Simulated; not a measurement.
# Pd4S: the cost of one run

Method: DFT PBE, scalar-relativistic, plane waves, PAW.

1 further run of the same task is left out (it didn't finish).

### 1 The starting structure

The structure is hexagonal, space group P6/mmm (No. 191). Conventional cell: a = 3.695 Å, b = 3.695 Å, c = 6.919 Å, α = 90.00°, β = 90.00°, γ = 120.00°. Around Pd (site symmetry 6mm) lie 1 S at 1.75 Å. Pd (site symmetry -6m2) has 3 Pd at 2.13 Å and 3 S at 2.13 Å as nearest neighbours. S (site symmetry 6/mmm) has 8 Pd at 1.75 to 2.13 Å as nearest neighbours.

As a file:

```xyz
5
Lattice="3.6948 0.0000 0.0000 -1.8474 3.1997 0.0000 0.0000 0.0000 6.9188" Properties=species:S:1:pos:R:3 pbc="T T T"
Pd    0.0000    0.0000    5.1670
Pd    0.0000    0.0000    1.7518
Pd    0.0000    2.1332    0.0000
Pd    1.8474    1.0666    0.0000
S     0.0000    0.0000    0.0000
```

A structure generator made this guess: random cell by space group and Wyckoff sites (P6/mmm, No. 191). Its size is a rough estimate.

### 2 A first look at the guess

input.yaml

```yaml
crystal:
  lattice:
    - [3.69475101, 0.0, 0.0]
    - [-1.84737551, 3.19974824, 0.0]
    - [0.0, 0.0, 6.91878185]
  atoms:
    - { symbol: Pd, position: [0.0, 0.0, 0.74681081] }
    - { symbol: Pd, position: [0.0, 0.0, 0.25318919] }
    - { symbol: Pd, position: [0.33333333, 0.66666667, 0.0] }
    - { symbol: Pd, position: [0.66666667, 0.33333333, 0.0] }
    - { symbol: S, position: [0.0, 0.0, 0.0] }
basis:
  ecutwfc: 420
kpoints:
  mp_grid: { grid: [6, 6, 4] }
hamiltonian:
  xc: pbe
scf:
  occupations: { method: gaussian, width: 0.1 }
  lower_state_search: "off"
output:
  forces: true
  stress: true
  eigenvalues: true
```

Started as:

```
$ dft run input.yaml --threads 1 --pin off --max-ram 2560MiB --backend cpu --events-out ev --progress --plain --runs-dir out
```

What time and memory should one allow on 1 thread of Intel Xeon at 2.70GHz, shared host?

About 4.4 s, with a peak of 0.38 GiB.
